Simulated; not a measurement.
# YbS (NiAs type): response to moved atoms and strain

Aim: move atoms of YbS (NiAs type) or strain its cell, and read the forces, the stress and the rise in energy. The start comes from a prototype table, not from a measured structure.

Computed with an electronic-structure code (DFT PBEsol, scalar-relativistic, plane waves, PAW, unless a step's input says otherwise).

1 further run of the same task is left out (it didn't finish).

## 1. Starting point

The structure is hexagonal, space group P6_3/mmc (No. 194). Conventional cell: a = 3.833 Å, b = 3.833 Å, c = 6.684 Å, α = 90.00°, β = 90.00°, γ = 120.00°. Around Yb (site symmetry -3m) lie 6 S at 2.77 Å. S (site symmetry -6m2) has 6 Yb at 2.77 Å as nearest neighbours.

As a file:

```
Yb S
1.0
     3.83269    0.00000    0.00000
    -1.91634    3.31920    0.00000
     0.00000    0.00000    6.68417
Yb S
2 2
Direct
  0.00000 0.00000 0.00000
  0.00000 0.00000 0.50000
  0.33333 0.66667 0.25000
  0.66667 0.33333 0.75000
```

An earlier run at PBEsol left this cell at 21.258 Å³/atom and 0.00 GPa (10×10×6 mesh).

The changes: atom 4 (S) moved 0.2 Å along y; strain e6 = -0.01, atoms carried along.

## 2. Atom 4 (S) moved 0.2 Å along y

input.yaml

```yaml
crystal:
  lattice:
    - [3.8326877936, 0.0, 0.0]
    - [-1.9163438968, 3.3192049941, 0.0]
    - [0.0, 0.0, 6.6841744061]
  atoms:
    - { symbol: Yb, position: [0.0, 0.0, 0.0] }
    - { symbol: Yb, position: [0.0, 0.0, 0.5] }
    - { symbol: S, position: [0.3333333333, 0.6666666667, 0.25] }
    - { symbol: S, position: [0.696794363, 0.3935887259, 0.75] }
basis:
  ecutwfc: 420
  ecutrho_ratio: 4
kpoints:
  mp_grid: { grid: [10, 10, 6] }
hamiltonian:
  xc: pbesol
scf:
  occupations: { method: gaussian, width: 0.05 }
output:
  forces: true
  stress: true
  eigenvalues: true
```

The program printed, shortened:

```text
Warning: RAYON_NUM_THREADS=4 ignored (pool sized by the plan → 4); use --threads N
[...]
Pseudopotentials: kind: paw
Pseudopotential: Yb, paw, valence charge 24, recommended cutoff 420 eV (normal), Yb.paw
Pseudopotential: S, paw, valence charge 6, recommended cutoff 420 eV (normal), S.paw
Functional definition: PBEsol
[...]
Crystal: 4 atoms, lattice volume = 85.033 Å³
Basis set: ecut = 420 eV, 1631 PW (Γ), exchange–correlation on 54×54×90 points (8 copies of the dense FFT grid, shifted against one another)
Bands: 36, of which v1, the nominal top of the filled ones, is band 30 counted from 1 (29 counted from 0)
Symmetry: 4 space group operations
Space group: Amm2 (ITA 38), of the structure as read, at distance tolerance 4.4e-5 Å
k-points: 124 of 600 (time reversal used)
[...]
SCF iter   1: F=—  HF=-29130.988244 eV  |F-HF|=—  |Δ(HF+E_count)|=         —  Δρ=7.44e-3  dr2=6.66e-2  ethr=1.77e-3  ⟨swp⟩=7.2  Hψ=19817  notcnv=0  defer=1
[...]
SCF iter   9: F=-29130.969947 eV  HF=-29130.969947 eV  |F-HF|=3.37e-8  |Δ(HF+E_count)|=   1.81e-8  Δρ=3.33e-6  dr2=1.73e-8  ethr=1.67e-10  ⟨swp⟩=11.5  Hψ=24543  notcnv=0
[...]
SCF converged after 9 iterations
Free energy (F): -29130.969947 eV
[...]
E sigma→0 (E₀):  -29130.968916 eV
Entropy (-TS):   -0.002062 eV (-0.516 meV/atom)
Fermi energy:    12.918926 eV
[...]
--- Forces (eV/Å), atoms counted from 1 ---
  atom   1  Yb     0.00000000     0.49730981     0.16109927
  atom   2  Yb     0.00000000     0.49730981    -0.16109927
  atom   3  S      0.00000000     0.16401659     0.00000000
  atom   4  S      0.00000000    -1.15865087     0.00000000
[...]
--- Stress (GPa, compression-positive) ---
       -1.253927       0.000000       0.000000
        0.000000       2.049175       0.000000
        0.000000       0.000000       1.114262
  P = ⅓ Tr σ = 0.6365 GPa (6.365 kbar)
--- Band table (eV; the first three rows and the last of 124) ---
[...]
```

It took 19 s on 4 threads of an Arm CPU, shared host; peak memory 0.62 GiB.

Read off: volume 21.258 Å³/atom, pressure 0.64 GPa, a metal on this mesh.

Forces on the atoms, as numbers:

```
atom  x (eV/Å)  y (eV/Å)  z (eV/Å)
 Yb1     0.000     0.497     0.161
 Yb2     0.000     0.497    -0.161
  S3     0.000     0.164     0.000
  S4     0.000    -1.159     0.000
```

## 3. Strain e6 = -0.01, atoms carried along

input.yaml, as its differences from that of step 2:

```diff
@@ -2,4 +2,4 @@
   lattice:
-    - [3.8326877936, 0.0, 0.0]
-    - [-1.9163438968, 3.3192049941, 0.0]
+    - [3.8326877936, -0.019163439, 0.0]
+    - [-1.9329399218, 3.3287867136, 0.0]
     - [0.0, 0.0, 6.6841744061]
@@ -9,3 +9,3 @@
     - { symbol: S, position: [0.3333333333, 0.6666666667, 0.25] }
-    - { symbol: S, position: [0.696794363, 0.3935887259, 0.75] }
+    - { symbol: S, position: [0.6666666667, 0.3333333333, 0.75] }
 basis:
```

The program printed, shortened:

```text
Warning: RAYON_NUM_THREADS=4 ignored (pool sized by the plan → 4); use --threads N
[...]
[... 4 set-up lines as earlier in the session ...]
[...]
Crystal: 4 atoms, lattice volume = 85.030 Å³
Basis set: ecut = 420 eV, 1637 PW (Γ), exchange–correlation on 54×54×90 points (8 copies of the dense FFT grid, shifted against one another)
Bands: 36, of which v1, the nominal top of the filled ones, is band 30 counted from 1 (29 counted from 0)
[... 1 set-up line as earlier in the session ...]
Space group: P21/m (ITA 11), of the structure as read, at distance tolerance 4.4e-5 Å
k-points: 208 of 600
[...]
SCF iter   1: F=—  HF=-29131.094544 eV  |F-HF|=—  |Δ(HF+E_count)|=         —  Δρ=7.04e-3  dr2=6.18e-2  ethr=1.77e-3  ⟨swp⟩=7.1  Hψ=32602  notcnv=0  defer=8
[...]
SCF iter   8: F=-29131.076809 eV  HF=-29131.076810 eV  |F-HF|=3.61e-8  |Δ(HF+E_count)|=   3.03e-8  Δρ=8.23e-6  dr2=8.75e-8  ethr=1.67e-10  ⟨swp⟩=10.7  Hψ=46954  notcnv=0
[...]
SCF converged after 8 iterations
Free energy (F): -29131.076809 eV
[...]
E sigma→0 (E₀):  -29131.075669 eV
Entropy (-TS):   -0.002280 eV (-0.570 meV/atom)
Fermi energy:    12.905955 eV
[...]
--- Forces (eV/Å), atoms counted from 1 ---
  atom   1  Yb     0.00000000     0.00000000     0.00000000
  atom   2  Yb     0.00000000     0.00000000     0.00000000
  atom   3  S     -0.03894432    -0.00063515     0.00000000
  atom   4  S      0.03894432     0.00063515     0.00000000
[...]
--- Stress (GPa, compression-positive) ---
       -0.005260       0.509957       0.000000
        0.509957      -0.003953       0.000000
        0.000000       0.000000       0.037147
  P = ⅓ Tr σ = 0.0093 GPa (0.093 kbar)
--- Band table (eV; the first three rows and the last of 208) ---
[...]
```

It took 19 s on 4 threads of an Arm CPU, shared host; peak memory 0.78 GiB.

Read off: volume 21.258 Å³/atom, pressure 0.01 GPa, no gap.

Forces on the atoms, as numbers:

```
atom  x (eV/Å)  y (eV/Å)  z (eV/Å)
  S3    -0.039    -0.001     0.000
  S4     0.039     0.001     0.000
```

## 4. The distortions side by side

| change | change of free energy (meV/atom) | largest force (eV/Å) | largest change of stress (GPa) |
| --- | --- | --- | --- |
| atom 4 (S) moved 0.2 Å along y | 27.05 | 1.159 | 2.06 |
| strain e6 = -0.01, atoms carried along | 0.34 | 0.039 | 0.51 |

Moving atom 4 by 0.20 Å meets a restoring force of 1.159 eV/Å along the move, a force constant of about 5.8 eV/Å². The strain e6 = -0.01 changes that stress component by +0.51 GPa (compression positive), a ratio of 51 GPa; that is a secant over a finite strain with the atoms carried along, not the elastic constant. No change lowers the energy by more than 0.5 meV/atom; other distortions weren't tried. Spin polarisation wasn't allowed in this run. Without a U the filled Yb 4f bands lie too high, so the metal holds for this level alone. Spin–orbit coupling is left out, though the cell holds Yb; it splits the 4f levels.
